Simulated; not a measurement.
# MgTe: element swaps in one structure

Program: an electronic-structure code. Level of theory: DFT r2SCAN, scalar-relativistic, plane waves, PAW. These are calculated values, not measurements.

## Step 1: Starting point

Symmetry: P6_3mc, No. 186, hexagonal system. The conventional cell has a = 4.577 Å, b = 4.577 Å, c = 7.454 Å, α = 90.00°, β = 90.00°, γ = 120.00°. Mg (site symmetry 3m) is surrounded by 4 Te at 2.80 Å. Te (site symmetry 3m) has 4 Mg at 2.80 Å as nearest neighbours.

Coordinates:

```cif
data_structure
_symmetry_space_group_name_H-M 'P 1'
_symmetry_Int_Tables_number 1
_cell_length_a 4.5775
_cell_length_b 4.5775
_cell_length_c 7.4537
_cell_angle_alpha 90.000
_cell_angle_beta 90.000
_cell_angle_gamma 120.000
_cell_volume 135.26
loop_
_atom_site_label
_atom_site_type_symbol
_atom_site_fract_x
_atom_site_fract_y
_atom_site_fract_z
_atom_site_occupancy
Mg1 Mg 0.33333 0.66667 0.99689 1
Mg2 Mg 0.66667 0.33333 0.49689 1
Te1 Te 0.33333 0.66667 0.37311 1
Te2 Te 0.66667 0.33333 0.87311 1
```

It goes back to a database entry, which need not be the stable form.

It is the result of an earlier relaxation at this level (volume 33.81 Å³/atom; gap on the mesh: 3.16 eV).

## Step 2: Swap Mg → Pb

TePb starts from the relaxed positions of MgTe, with all lengths scaled by 1.012 from the atoms' radii.

## Step 3: A first look on a coarse mesh (TePb)

Input file input.yaml:

```yaml
crystal:
  lattice:
    - [4.6330470697, 0.0, 0.0]
    - [-2.3165235349, 4.0123364593, 0.0]
    - [0.0, 0.0, 7.5442172139]
  atoms:
    - { symbol: Pb, position: [0.3333333333, 0.6666666667, 0.9968935151] }
    - { symbol: Pb, position: [0.6666666667, 0.3333333333, 0.4968935151] }
    - { symbol: Te, position: [0.3333333333, 0.6666666667, 0.3731064849] }
    - { symbol: Te, position: [0.6666666667, 0.3333333333, 0.8731064849] }
basis:
  ecutwfc: 500
kpoints:
  mp_grid: { grid: [6, 6, 4] }
hamiltonian:
  xc: r2scan
scf:
  occupations: { method: gaussian, width: 0.1 }
output:
  forces: true
  stress: true
  eigenvalues: true
```

The run is started by

```console
$ dft run input.yaml --threads 1 --pin off --max-ram 2560MiB --backend cpu --events-out ev --progress --plain --runs-dir out
```

**Question.** How long does this run take on 1 thread of Arm Neoverse V2, shared host, and how much memory does it need?

About 18 s, with a peak of 0.74 GiB.
